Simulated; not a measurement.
# Sm4P: a trial structure relaxed

Aim: relax a trial structure of Sm4P and see where it ends.

Computed with an electronic-structure code (DFT PBE, scalar-relativistic, plane waves, PAW; 4f electrons in the core of a trivalent norm-conserving potential, unless a step's input says otherwise).

### 1 The structure to begin with

The structure is tetragonal, space group I4/mmm (No. 139). Conventional cell: a = 6.504 Å, b = 6.504 Å, c = 6.350 Å, α = 90.00°, β = 90.00°, γ = 90.00°. Sm (site symmetry m2m) has 1 P at 2.09 Å and 1 Sm at 2.32 Å in its first shell of neighbours. Around P (site symmetry 4/mmm) lie 4 Sm at 2.09 Å.

As a file:

```cif
data_structure
_symmetry_space_group_name_H-M 'I4/mmm'
_symmetry_Int_Tables_number 139
_cell_length_a 6.5038
_cell_length_b 6.5038
_cell_length_c 6.3497
_cell_angle_alpha 90.000
_cell_angle_beta 90.000
_cell_angle_gamma 90.000
_cell_volume 268.59
loop_
_atom_site_label
_atom_site_type_symbol
_atom_site_symmetry_multiplicity
_atom_site_Wyckoff_symbol
_atom_site_fract_x
_atom_site_fract_y
_atom_site_fract_z
_atom_site_occupancy
Sm1 Sm 8 j 0.32133 0.00000 0.50000 1
P1 P 2 b 0.00000 0.00000 0.50000 1
```

A structure generator made this guess: random cell by space group and Wyckoff sites (I4/mmm, No. 139). The dimensions are guesses.

### 2 A first look at the guess

input.yaml reads:

```yaml
crystal:
  lattice:
    - [-3.25191105, 3.25191105, 3.17482857]
    - [3.25191105, -3.25191105, 3.17482857]
    - [3.25191105, 3.25191105, -3.17482857]
  atoms:
    - { symbol: Sm, position: [0.5, 0.8213333, 0.3213333] }
    - { symbol: Sm, position: [0.5, 0.1786667, 0.6786667] }
    - { symbol: Sm, position: [0.8213333, 0.5, 0.3213333] }
    - { symbol: Sm, position: [0.1786667, 0.5, 0.6786667] }
    - { symbol: P, position: [0.5, 0.5, 0.0] }
basis:
  ecutwfc: 690
kpoints:
  mp_grid: { grid: [4, 4, 4] }
hamiltonian:
  xc: pbe
  pseudopotentials:
    kind: paw
    paw: { Sm: "pseudopotentials/pbe/nc/lanthanide_3plus/Sm.nc.paw" }
scf:
  occupations: { method: gaussian, width: 0.1 }
  lower_state_search: "off"
output:
  forces: true
  stress: true
  eigenvalues: true
```

Launch:

```console
> dft run input.yaml --threads 1 --pin off --max-ram 2560MiB --backend cpu --events-out ev --progress --plain --runs-dir out
```

Standard output (excerpt; [...] marks lines left out):

```text
[...]
SCF converged after 10 iterations
Free energy (F): -5099.759342 eV
[...]
E sigma→0 (E₀):  -5099.746633 eV
Entropy (-TS):   -0.025419 eV (-5.084 meV/atom)
Fermi energy:    11.226889 eV
[...]
--- Forces (eV/Å), atoms counted from 1 ---
  atom   1  Sm     4.09664327    -0.00000000     0.00000000
  atom   2  Sm    -4.09664327     0.00000000     0.00000000
  atom   3  Sm     0.00000000     4.09664327     0.00000000
  atom   4  Sm     0.00000000    -4.09664327     0.00000000
  atom   5  P      0.00000000     0.00000000     0.00000000
[...]
--- Stress (GPa, compression-positive) ---
       86.573746       0.000000       0.000000
        0.000000      86.573746      -0.000000
        0.000000      -0.000000      -0.874603
  P = ⅓ Tr σ = 57.4243 GPa (574.243 kbar)
--- Band table (eV; the first three rows and the last of 13) ---
[...]
```

Run time: 13 s. Hardware: 1 thread of Intel Xeon at 2.70GHz, shared host; peak memory 0.45 GiB.

From the probe: pressure 57.4 GPa, largest force 4.10 eV/Å, gap on this mesh none (metal). A cheap, loose relaxation comes first.

(Continued in part 2 of 4.)
